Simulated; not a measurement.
# NaNb: what a guessed cell relaxes into

Where does this trial cell of NaNb go when cell and atoms are let free?

Method: DFT PBE, scalar-relativistic, plane waves, PAW.

## Step 1: The structure to begin with

It takes space group F-43m (No. 216, cubic). Conventional cell: a = 5.334 Å, b = 5.334 Å, c = 5.334 Å, α = 90.00°, β = 90.00°, γ = 90.00°. Na (site symmetry -43m) has 4 Nb at 2.31 Å as nearest neighbours. Nb (site symmetry -43m) is surrounded by 4 Na at 2.31 Å.

Structure file:

```cif
data_structure
_symmetry_space_group_name_H-M 'F-43m'
_symmetry_Int_Tables_number 216
_cell_length_a 5.3342
_cell_length_b 5.3342
_cell_length_c 5.3342
_cell_angle_alpha 90.000
_cell_angle_beta 90.000
_cell_angle_gamma 90.000
_cell_volume 151.78
loop_
_atom_site_label
_atom_site_type_symbol
_atom_site_symmetry_multiplicity
_atom_site_Wyckoff_symbol
_atom_site_fract_x
_atom_site_fract_y
_atom_site_fract_z
_atom_site_occupancy
Na1 Na 4 c 0.25000 0.25000 0.25000 1
Nb1 Nb 4 a 0.00000 0.00000 0.00000 1
```

Recipe of the guess: species swapped into a database cell of CdS (F-43m, No. 216), with Nb on the Cd sites and Na on the S sites. The dimensions are guesses.

## Step 2: Probe: one point on a coarse mesh

The input, input.yaml:

```yaml
crystal:
  lattice:
    - [0.0, 2.66712012, 2.66712012]
    - [2.66712012, 0.0, 2.66712012]
    - [2.66712012, 2.66712012, 0.0]
  atoms:
    - { symbol: Na, position: [0.75, 0.75, 0.75] }
    - { symbol: Nb, position: [0.0, 0.0, 0.0] }
basis:
  ecutwfc: 420
kpoints:
  mp_grid: { grid: [6, 6, 6] }
hamiltonian:
  xc: pbe
scf:
  occupations: { method: gaussian, width: 0.1 }
  lower_state_search: "off"
output:
  forces: true
  stress: true
  eigenvalues: true
```

Run with:

```console
$ dft run input.yaml --threads 1 --pin off --max-ram 2560MiB --backend cpu --events-out ev --progress --plain --runs-dir out
```

Output, cut to the lines that bear on the results:

```text
Warning: RAYON_NUM_THREADS=1 ignored (pool sized by the plan → 1); use --threads N
[...]
Pseudopotentials: kind: paw
Pseudopotential: Na, paw, valence charge 9, recommended cutoff 420 eV (normal), Na.paw
Pseudopotential: Nb, paw, valence charge 13, recommended cutoff 420 eV (normal), Nb.paw
Functional definition: PBE
[...]
Crystal: 2 atoms, lattice volume = 37.945 Å³
Basis set: ecut = 420 eV, 725 PW (Γ), exchange–correlation on 54×54×54 points (8 copies of the dense FFT grid, shifted against one another)
Bands: 15, of which v1, the nominal top of the filled ones, is band 11 counted from 1 (10 counted from 0)
Symmetry: 24 space group operations
Space group: F-43m (ITA 216), of the structure as read, at distance tolerance 3.4e-5 Å
[...]
SCF converged after 7 iterations
Free energy (F): -6030.788987 eV
[...]
E sigma→0 (E₀):  -6030.777750 eV
Entropy (-TS):   -0.022475 eV (-11.238 meV/atom)
Fermi energy:    10.852422 eV
[...]
--- Forces (eV/Å), atoms counted from 1 ---
  atom   1  Na    -0.00000000     0.00000000     0.00000000
  atom   2  Nb     0.00000000    -0.00000000    -0.00000000
[...]
--- Stress (GPa, compression-positive) ---
       25.720069       0.000000      -0.000000
       -0.000000      25.720069      -0.000000
       -0.000000      -0.000000      25.720069
  P = ⅓ Tr σ = 25.7201 GPa (257.201 kbar)
--- Band table (eV; the first three rows and the last of 16) ---
  k-point 0: bands = ["-44.2737", "-42.4380", "-20.3383", "-20.3383", "-20.3383", "-14.4785", "-14.4785", "-14.4785", "6.1618", "10.7836", "10.7836", "10.7836", "11.3469", "11.3469", "20.8918"]
[...]
```

Run time: 0.9 s. Hardware: 1 thread of Arm Neoverse V2, shared host; peak memory 0.27 GiB.

The probe gives pressure 25.7 GPa, largest force 0.00 eV/Å, gap on this mesh none (metal). A guess like this is first relaxed loosely on the coarse mesh.

## Step 3: A loose first relaxation

Edit input.yaml of step 2 so:

```diff
@@ -21 +21,6 @@
   eigenvalues: true
+relax:
+  adjacent_minimum: "off"
+  f_tol: 0.04
+  max_steps: 70
+  cell: { stress_tol: 0.4 }
```

Run with:

```console
$ dft run input.yaml --threads 1 --pin off --max-ram 2560MiB --backend cpu --events-out ev --progress --plain --runs-dir out
```

Output:

```text
Warning: RAYON_NUM_THREADS=1 ignored (pool sized by the plan → 1); use --threads N
Engine: dft, aarch64-unknown-linux-gnu
[... 4 set-up lines as earlier in the session ...]
  parameter kappa = 0.804
  parameter beta = 0.06672455060314922
  exchange = pbe_x(kappa = kappa, mu = beta*pi^2/3)
  correlation = pbe_c(beta = beta)
Crystal: 2 atoms, lattice volume = 37.945 Å³
Basis set: ecut = 420 eV, 725 PW (Γ), exchange–correlation on 54×54×54 points (8 copies of the dense FFT grid, shifted against one another)
Bands: 15, of which v1, the nominal top of the filled ones, is band 11 counted from 1 (10 counted from 0)
[... 2 set-up lines as earlier in the session ...]
k-points: 16 of 216 (time reversal used)
Non-local potential: Na, projectors of the file, l = 0: 3, l = 1: 2, l = 2: 1
Non-local potential: Nb, projectors of the file, l = 0: 3, l = 1: 2, l = 2: 2, l = 3: 1
PAW form: soft (Blöchl's): semilocal exchange-correlation on the pseudo side does not see the compensation charge
PAW one-centre angular grid: Na, 110 points (default); XC on 64 Gauss nodes
PAW one-centre angular grid: Nb, 590 points (default); XC on 64 Gauss nodes
Initial density: superposition of atomic densities (neutral atoms: chi_scale 0, normalization atom), corrected by the library's trained network
Initial wavefunctions: pseudopotential atomic-orbital guess
Functional: x = pbe(κ = 0.804, μ = 0.2195149727645171), c = pbe(β = 0.06672455060314922)
SCF iter   1: F=—  HF=-6030.796144 eV  |F-HF|=—  |Δ(HF+E_count)|=         —  Δρ=8.68e-3  dr2=3.78e-2  ethr=1.77e-3  ⟨swp⟩=5.0  Hψ=1236  notcnv=0
preconditioner: auto → Kerker (q_TF=auto, 2.491 Å⁻¹)  [metal: Δε(μ)=0.012 eV  Ē_g=3.281 eV  σ=0.100 eV  W_gap=0.07  n_scr=14 (ndim 8)  ℏωp=14.8 eV  f_vac=0.000  D(μ)=4.51/eV (n_scr^D=58)]
SCF iter   2: F=—  HF=-6030.791259 eV  |F-HF|=—  |Δ(HF+E_count)|=   4.89e-3  Δρ=5.11e-3  dr2=1.26e-2  ethr=1.72e-4  ⟨swp⟩=1.0  Hψ=368  notcnv=0
SCF iter   3: F=—  HF=-6030.789201 eV  |F-HF|=—  |Δ(HF+E_count)|=   2.06e-3  Δρ=1.29e-3  dr2=1.02e-3  ethr=5.71e-5  ⟨swp⟩=1.6  Hψ=250  notcnv=0
SCF iter   4: F=—  HF=-6030.789003 eV  |F-HF|=—  |Δ(HF+E_count)|=   1.98e-4  Δρ=4.00e-4  dr2=7.40e-5  ethr=4.64e-6  ⟨swp⟩=1.6  Hψ=253  notcnv=0
SCF iter   5: F=—  HF=-6030.788988 eV  |F-HF|=—  |Δ(HF+E_count)|=   1.49e-5  Δρ=1.78e-4  dr2=5.60e-6  ethr=3.36e-7  ⟨swp⟩=2.0  Hψ=380  notcnv=0
SCF iter   6: F=—  HF=-6030.788987 eV  |F-HF|=—  |Δ(HF+E_count)|=   1.52e-6  Δρ=4.17e-5  dr2=3.48e-7  ethr=2.54e-8  ⟨swp⟩=2.0  Hψ=393  notcnv=0
SCF iter   7: F=-6030.788987 eV  HF=-6030.788987 eV  |F-HF|=6.14e-9  |Δ(HF+E_count)|=   2.24e-7  Δρ=7.71e-6  dr2=1.95e-8  ethr=4.55e-10  ⟨swp⟩=5.1  Hψ=1024  notcnv=0
SCF 1 converged in 7 iterations: F = -6030.788987 eV  dr2 = 1.95e-8
relax step   1: F+E_penalty+E_count = -6030.78898712 eV  Δ(F+E_penalty+E_count) = +0.000e0 eV  max|allowed force component| = 1.480e-16 eV/Å  Δτ_max = 0.0000 Å  P = +25.720 GPa  Ω = 37.945 Å³  (7 SCF iters, dr2 threshold 1.00e-7 eV, accepted)
Crystal: 2 atoms, lattice volume = 43.770 Å³
Basis set: ecut = 420 eV, 869 PW (Γ), exchange–correlation on 54×54×54 points (8 copies of the dense FFT grid, shifted against one another)
Initial density: handed on by an earlier stage of this run
Initial wavefunctions: those handed on with the density
iter 1 solved again at ethr=1.04e-4 eV; its pass at ethr=3.10e-3 eV (dr2=2.30e-2 eV) is discarded
SCF iter   1: F=—  HF=-6031.492860 eV  |F-HF|=—  |Δ(HF+E_count)|=         —  Δρ=6.52e-3  dr2=2.31e-2  ethr=1.04e-4  ⟨swp⟩=1.0  Hψ=1444  notcnv=0
preconditioner: auto → Kerker (q_TF=auto, 2.433 Å⁻¹)  [metal: Δε(μ)=0.032 eV  Ē_g=2.798 eV  σ=0.100 eV  W_gap=0.18  n_scr=14 (ndim 8)  ℏωp=13.7 eV  f_vac=0.000  D(μ)=5.63/eV (n_scr^D=64)]
SCF iter   2: F=—  HF=-6031.489578 eV  |F-HF|=—  |Δ(HF+E_count)|=   3.28e-3  Δρ=4.31e-3  dr2=1.22e-2  ethr=1.04e-4  ⟨swp⟩=1.0  Hψ=240  notcnv=0
SCF iter   3: F=—  HF=-6031.485696 eV  |F-HF|=—  |Δ(HF+E_count)|=   3.88e-3  Δρ=9.58e-4  dr2=7.80e-4  ethr=5.56e-5  ⟨swp⟩=1.7  Hψ=254  notcnv=0
SCF iter   4: F=—  HF=-6031.485408 eV  |F-HF|=—  |Δ(HF+E_count)|=   2.88e-4  Δρ=4.20e-4  dr2=3.13e-5  ethr=3.55e-6  ⟨swp⟩=2.0  Hψ=333  notcnv=0
SCF iter   5: F=—  HF=-6031.485364 eV  |F-HF|=—  |Δ(HF+E_count)|=   4.35e-5  Δρ=8.16e-5  dr2=1.86e-6  ethr=1.42e-7  ⟨swp⟩=2.2  Hψ=399  notcnv=0
SCF iter   6: F=—  HF=-6031.485366 eV  |F-HF|=—  |Δ(HF+E_count)|=   1.25e-6  Δρ=2.24e-5  dr2=2.03e-7  ethr=9.09e-10  ⟨swp⟩=6.3  Hψ=1130  notcnv=0
SCF iter   7: F=-6031.485366 eV  HF=-6031.485366 eV  |F-HF|=3.21e-9  |Δ(HF+E_count)|=   9.56e-8  Δρ=4.52e-6  dr2=8.85e-9  ethr=9.09e-10  ⟨swp⟩=4.0  Hψ=716  notcnv=0
SCF 2 converged in 7 iterations: F = -6031.485366 eV  dr2 = 8.85e-9
relax step   2: F+E_penalty+E_count = -6031.48536581 eV  Δ(F+E_penalty+E_count) = -6.964e-1 eV  max|allowed force component| = 8.327e-17 eV/Å  Δτ_max = 0.0000 Å  P = +13.803 GPa  Ω = 43.770 Å³  energy of the carried Pulay correction = -6.477e-4 eV  (7 SCF iters, dr2 threshold 2.00e-7 eV, accepted)
Crystal: 2 atoms, lattice volume = 50.162 Å³
Basis set: ecut = 420 eV, 941 PW (Γ), exchange–correlation on 54×54×54 points (8 copies of the dense FFT grid, shifted against one another)
iter 1 solved again at ethr=8.31e-5 eV; its pass at ethr=3.10e-3 eV (dr2=1.83e-2 eV) is discarded
SCF iter   1: F=—  HF=-6031.879292 eV  |F-HF|=—  |Δ(HF+E_count)|=         —  Δρ=4.91e-3  dr2=1.85e-2  ethr=8.31e-5  ⟨swp⟩=1.0  Hψ=1414  notcnv=0
preconditioner: auto → Kerker (q_TF=auto, 2.378 Å⁻¹)  [metal: Δε(μ)=0.040 eV  Ē_g=2.410 eV  σ=0.100 eV  W_gap=0.22  n_scr=14 (ndim 8)  ℏωp=12.8 eV  f_vac=0.000  D(μ)=6.12/eV (n_scr^D=88)]
SCF iter   2: F=—  HF=-6031.876578 eV  |F-HF|=—  |Δ(HF+E_count)|=   2.71e-3  Δρ=3.10e-3  dr2=8.03e-3  ethr=8.31e-5  ⟨swp⟩=1.0  Hψ=240  notcnv=0
SCF iter   3: F=—  HF=-6031.874413 eV  |F-HF|=—  |Δ(HF+E_count)|=   2.17e-3  Δρ=9.44e-4  dr2=1.04e-3  ethr=3.65e-5  ⟨swp⟩=1.0  Hψ=240  notcnv=0
SCF iter   4: F=—  HF=-6031.874086 eV  |F-HF|=—  |Δ(HF+E_count)|=   3.27e-4  Δρ=3.47e-4  dr2=4.18e-5  ethr=4.71e-6  ⟨swp⟩=2.0  Hψ=286  notcnv=0
SCF iter   5: F=—  HF=-6031.874061 eV  |F-HF|=—  |Δ(HF+E_count)|=   2.54e-5  Δρ=6.89e-5  dr2=1.60e-6  ethr=1.90e-7  ⟨swp⟩=2.2  Hψ=323  notcnv=0
SCF iter   6: F=-6031.874062 eV  HF=-6031.874062 eV  |F-HF|=6.35e-8  |Δ(HF+E_count)|=   8.49e-7  Δρ=2.57e-5  dr2=1.84e-7  ethr=9.09e-10  ⟨swp⟩=6.8  Hψ=1158  notcnv=0
SCF 3 converged in 6 iterations: F = -6031.874062 eV  dr2 = 1.84e-7
relax step   3: F+E_penalty+E_count = -6031.87406168 eV  Δ(F+E_penalty+E_count) = -3.887e-1 eV  max|allowed force component| = 8.211e-17 eV/Å  Δτ_max = 0.0000 Å  P = +6.332 GPa  Ω = 50.162 Å³  energy of the carried Pulay correction = -1.261e-3 eV  (6 SCF iters, dr2 threshold 2.00e-7 eV, accepted)
[... 12 lines left out ...]
relax step   4: F+E_penalty+E_count = -6032.02978538 eV  Δ(F+E_penalty+E_count) = -1.557e-1 eV  max|allowed force component| = 7.691e-17 eV/Å  Δτ_max = 0.0000 Å  P = +1.123 GPa  Ω = 57.217 Å³  energy of the carried Pulay correction = -1.844e-3 eV  (7 SCF iters, dr2 threshold 2.00e-7 eV, accepted)
[... 10 lines left out ...]
relax step   5: F+E_penalty+E_count = -6032.03627417 eV  Δ(F+E_penalty+E_count) = -6.489e-3 eV  max|allowed force component| = 5.320e-17 eV/Å  Δτ_max = 0.0000 Å  P = -0.044 GPa  Ω = 59.217 Å³  energy of the carried Pulay correction = -1.994e-3 eV  (6 SCF iters, dr2 threshold 2.00e-7 eV, accepted)
[... 12 lines left out ...]
relax step   6: F+E_penalty+E_count = -6032.07490979 eV  Δ(F+E_penalty+E_count) = -3.864e-2 eV  max|allowed force component| = 6.245e-17 eV/Å  Δτ_max = 0.0000 Å  P = +1.124 GPa  Ω = 59.217 Å³  stress off target by 1.12e0 GPa  SCF on the basis re-selected at this cell (its energy is not comparable with the rows above)  (7 SCF iters)
[... 12 lines left out ...]
relax step   7: F+E_penalty+E_count = -6032.08427052 eV  Δ(F+E_penalty+E_count) = -9.361e-3 eV  max|allowed force component| = 7.055e-17 eV/Å  Δτ_max = 0.0000 Å  P = +0.404 GPa  Ω = 61.240 Å³  energy of the carried Pulay correction = -1.405e-4 eV  (6 SCF iters, dr2 threshold 2.00e-7 eV, accepted)
[... 10 lines left out ...]
relax step   8: F+E_penalty+E_count = -6032.08577904 eV  Δ(F+E_penalty+E_count) = -1.509e-3 eV  max|allowed force component| = 5.956e-17 eV/Å  Δτ_max = 0.0000 Å  P = +0.035 GPa  Ω = 62.436 Å³  energy of the carried Pulay correction = -2.435e-4 eV  (6 SCF iters, dr2 threshold 2.00e-7 eV, accepted)
iter 1 solved again at ethr=3.43e-8 eV; its pass at ethr=3.10e-3 eV (dr2=7.55e-6 eV) is discarded
SCF iter   1: F=—  HF=-6032.085230 eV  |F-HF|=—  |Δ(HF+E_count)|=         —  Δρ=3.23e-4  dr2=1.86e-6  ethr=3.43e-8  ⟨swp⟩=2.9  Hψ=1859  notcnv=0
preconditioner: auto → Kerker (q_TF=auto, 2.293 Å⁻¹)  [metal: Δε(μ)=0.082 eV  Ē_g=1.914 eV  σ=0.100 eV  W_gap=0.43  n_scr=14 (ndim 8)  ℏωp=11.5 eV  f_vac=0.000  D(μ)=6.54/eV (n_scr^D=88)]
SCF iter   2: F=—  HF=-6032.085770 eV  |F-HF|=—  |Δ(HF+E_count)|=   5.40e-4  Δρ=1.63e-4  dr2=5.42e-7  ethr=8.47e-9  ⟨swp⟩=2.0  Hψ=290  notcnv=0
SCF iter   3: F=—  HF=-6032.085931 eV  |F-HF|=—  |Δ(HF+E_count)|=   1.61e-4  Δρ=5.55e-5  dr2=6.29e-8  ethr=2.46e-9  ⟨swp⟩=2.1  Hψ=297  notcnv=0
SCF iter   4: F=—  HF=-6032.085951 eV  |F-HF|=—  |Δ(HF+E_count)|=   2.07e-5  Δρ=2.14e-6  dr2=2.73e-9  ethr=2.86e-10  ⟨swp⟩=2.0  Hψ=338  notcnv=0
SCF iter   5: F=-6032.085951 eV  HF=-6032.085951 eV  |F-HF|=3.76e-10  |Δ(HF+E_count)|=   5.89e-9  Δρ=6.52e-7  dr2=6.35e-10  ethr=5.82e-12  ⟨swp⟩=4.1  Hψ=730  notcnv=0
SCF 9 converged in 5 iterations: F = -6032.085951 eV  dr2 = 6.35e-10
relax step   9: F+E_penalty+E_count = -6032.08595121 eV  Δ(F+E_penalty+E_count) = -1.722e-4 eV  max|allowed force component| = 5.898e-17 eV/Å  Δτ_max = 0.0000 Å  P = +0.028 GPa  Ω = 62.436 Å³  stress off target by 2.81e-2 GPa  SCF on the basis re-selected at this cell (its energy is not comparable with the rows above)  (5 SCF iters)
basis re-selected at this cell: Δ(F+E_penalty+E_count) = -1.722e-4 eV, ΔP = -0.007 GPa vs the last step (what re-selecting the basis moved, of the pressure what is left beyond the Pulay correction that the steps carried, after the strain that the cell walked since its last selection, with what the two solves' SCF thresholds leave and, on support functions, any second-order correction that the steps lacked; it is no measure of the basis error at this ecutwfc). This SCF's stress stands 2.81e-2 GPa from its target on what of the cell is left free (relax.cell.stress_tol is 4.00e-1 GPa) and its largest allowed force component is 5.90e-17 eV/Å (relax.f_tol is 4.00e-2 eV/Å): within both
SCF converged after 5 iterations
Free energy (F): -6032.085951 eV
Harris-Foulkes:  -6032.085951 eV  (|F-HF|=3.76e-10)
Internal energy: -6032.053250 eV  (E = F + TS)
E sigma→0 (E₀):  -6032.069601 eV
Entropy (-TS):   -0.032701 eV (-16.350 meV/atom)
Fermi energy:    5.201630 eV
--- Per-component energies (eV) ---
  E_band       = -436.607901
  E_kinetic    = 508.674852
  E_local      = -2638.157450  (includes V_loc(G=0)·N_el)
  E_nonlocal   = 240.928912
  E_hartree    = 927.355044
  E_xc         = -208.242305
  E_vxc        = -254.646907  (∫ρ·V_xc dr)
  E_paw        = -3337.612469  (= ΣΔE_a)
  E_vpaw       = -148.117064  (= ΣTr[D̂ρ^β])
  E_aug_tail   = -0.000027  (compensation charges beyond the density's cutoff)
  E_ewald      = -1524.999808
  E_smearing   = -0.032701  (= −TS)
  E_closure    = -0.000000  (closes the sum)
  Σ components = -6032.085951   (vs F -6032.085951, Δ=0.00e0)
--- Forces (eV/Å), atoms counted from 1 ---
  atom   1  Na    -0.00000000     0.00000000     0.00000000
  atom   2  Nb     0.00000000    -0.00000000    -0.00000000
  max |Σ_I F_I| component: 7.17e-17 eV/Å
--- Stress (GPa, compression-positive) ---
        0.028058      -0.000000      -0.000000
       -0.000000       0.028058      -0.000000
       -0.000000      -0.000000       0.028058
  P = ⅓ Tr σ = 0.0281 GPa (0.281 kbar)
--- Band table (eV; the first three rows and the last of 16) ---
  k-point 0: bands = ["-50.1670", "-46.7393", "-26.2327", "-26.2327", "-26.2327", "-18.6920", "-18.6920", "-18.6920", "1.6629", "5.1033", "5.1033", "5.1033", "5.5877", "5.5877", "12.7575"]
  k-point 1: bands = ["-50.1666", "-46.7397", "-26.2355", "-26.2336", "-26.2336", "-18.6927", "-18.6913", "-18.6913", "2.0182", "5.0179", "5.1729", "5.1729", "5.5742", "5.5742", "10.7995"]
  k-point 2: bands = ["-50.1658", "-46.7405", "-26.2409", "-26.2353", "-26.2353", "-18.6938", "-18.6899", "-18.6899", "2.9557", "4.9282", "5.1518", "5.1518", "5.7575", "5.7575", "8.1481"]
  k-point 15: bands = ["-50.1649", "-46.7414", "-26.2436", "-26.2406", "-26.2374", "-18.6981", "-18.6875", "-18.6861", "4.3229", "4.6204", "5.1119", "5.6240", "5.9797", "6.7631", "7.2485"]
--- Relaxed structure (7 steps of the walk, 7 accepted, 2 SCFs on fresh bases) ---
  F+E_penalty+E_count = -6032.08595121 eV   max|allowed force component| = 5.898e-17 eV/Å   (the final SCF, on the basis selected at the relaxed cell)
  cell:  # Å, volume = 62.4360 Å³
    - [1.3954135020496257e-32, 3.1487272850932255, 3.1487272850932255]
    - [3.1487272850932255, -8.914122669478941e-33, 3.1487272850932255]
    - [3.1487272850932255, 3.1487272850932255, -1.1678362929284251e-32]
  atoms:
    - { symbol: Na, position: [0.75, 0.75, 0.75] }
    - { symbol: Nb, position: [-1.8278180030864866e-33, 1.3554436385028183e-33, 1.3885399315628208e-33] }
```

It took 9.8 s on 1 thread of Arm Neoverse V2, shared host; peak memory 0.3 GiB.

Relaxation path:

| step | energy from step 1 (eV/cell) | largest force component (eV/Å) | pressure (GPa) | volume (Å³) |
| --- | --- | --- | --- | --- |
| 1 | 0.0000 | 0.0000 | 25.72 | 37.95 |
| 2 | -0.6964 | 0.0000 | 13.80 | 43.77 |
| 3 | -1.0851 | 0.0000 | 6.33 | 50.16 |
| 4 | -1.2408 | 0.0000 | 1.12 | 57.22 |
| 5 | -1.2473 | 0.0000 | -0.04 | 59.22 |
| 6 | -1.2859 | 0.0000 | 1.12 | 59.22 |
| 7 | -1.2953 | 0.0000 | 0.40 | 61.24 |
| 8 | -1.2968 | 0.0000 | 0.04 | 62.44 |
| 9 | -1.2970 | 0.0000 | 0.03 | 62.44 |

Step 1 is the start. Steps 6, 9 each repeat the geometry before them on a plane-wave basis chosen anew, so the energy can jump there without any move.

Lengths and angles in the start's conventional setting:

|  | before | after | change |
| --- | --- | --- | --- |
| a (Å) | 5.334 | 6.297 | +18.1 % |
| b (Å) | 5.334 | 6.297 | +18.1 % |
| c (Å) | 5.334 | 6.297 | +18.1 % |
| volume (Å³/atom) | 18.97 | 31.22 | +64.5 % |
| shortest distance (Å) | 2.310 | 2.727 | +18.1 % |
| space group (0.01 Å) | F-43m | F-43m | same |

Forces and stress were held to the start's 24 operations: a distortion of lower symmetry was not tested.

## Step 4: Spin check on a coarse mesh

The input, input.yaml:

```yaml
crystal:
  lattice:
    - [0.0, 3.1487272851, 3.1487272851]
    - [3.1487272851, 0.0, 3.1487272851]
    - [3.1487272851, 3.1487272851, 0.0]
  atoms:
    - { symbol: Na, position: [0.25, 0.25, 0.25] }
    - { symbol: Nb, position: [0.0, 0.0, 0.0], spin: 1.0 }
basis:
  ecutwfc: 420
kpoints:
  mp_grid: { grid: [6, 6, 6] }
hamiltonian:
  xc: pbe
scf:
  occupations: { method: gaussian, width: 0.1 }
  lower_state_search: "off"
output:
  forces: true
  stress: true
  eigenvalues: true
  populations: true
magnetization:
  spin_polarized: true
```

Run with:

```console
$ dft run input.yaml --threads 1 --pin off --max-ram 2560MiB --backend cpu --events-out ev --progress --plain --runs-dir out
```

Output, cut to the lines that bear on the results:

```text
[...]
SCF converged after 20 iterations
Magnetization: 4.0851 μB (13.0426 up, 8.9574 down)
Absolute magnetization: 4.0853 μB (∫|ρ↑−ρ↓|, with the PAW one-centre terms)
Spin contamination: 0.0149 ħ² per cell (⟨S²⟩ above its minimum at these occupations)
Per-site moments (μB) at R_I (Å): [(0.1561604526801667, 1.1248371001253952), (2.4333474986416133, 1.1248371001253952)]
Free energy (F): -6032.583231 eV
[...]
  P = ⅓ Tr σ = 4.5639 GPa (45.639 kbar)
--- Band table (eV; the first three rows and the last of 32) ---
  k-point 0 ↑: bands = ["-49.8383", "-47.0430", "-26.0912", "-26.0912", "-26.0912", "-18.9925", "-18.9925", "-18.9925", "1.2353", "4.7672", "4.7672", "4.7672", "5.2424", "5.2424", "12.3411", "12.3411"]
[...]
--- Löwdin populations: 2 sites ---
  site symbol       q [e]    m [muB]
     0     Na      8.7507     0.0807
     1     Nb     13.1684     3.9726
  spilling = 0.003677 (of n_electrons = 22.000000)
```

Run time: 5.1 s. Hardware: 1 thread of Arm Neoverse V2, shared host; peak memory 0.3 GiB.

By site:

```csv
atom,moment in the atom's sphere (μB),Löwdin electrons
Na1,0.16,8.75
Nb2,2.43,13.17
```

The same cell is solved with trial moments on Nb. The largest site moment that stays is 2.43 μB and the cell's total 4.09 μB. The workflow keeps spin only above 0.25 μB on a site, so spin is kept from here on.

[end of part 1 of 4]
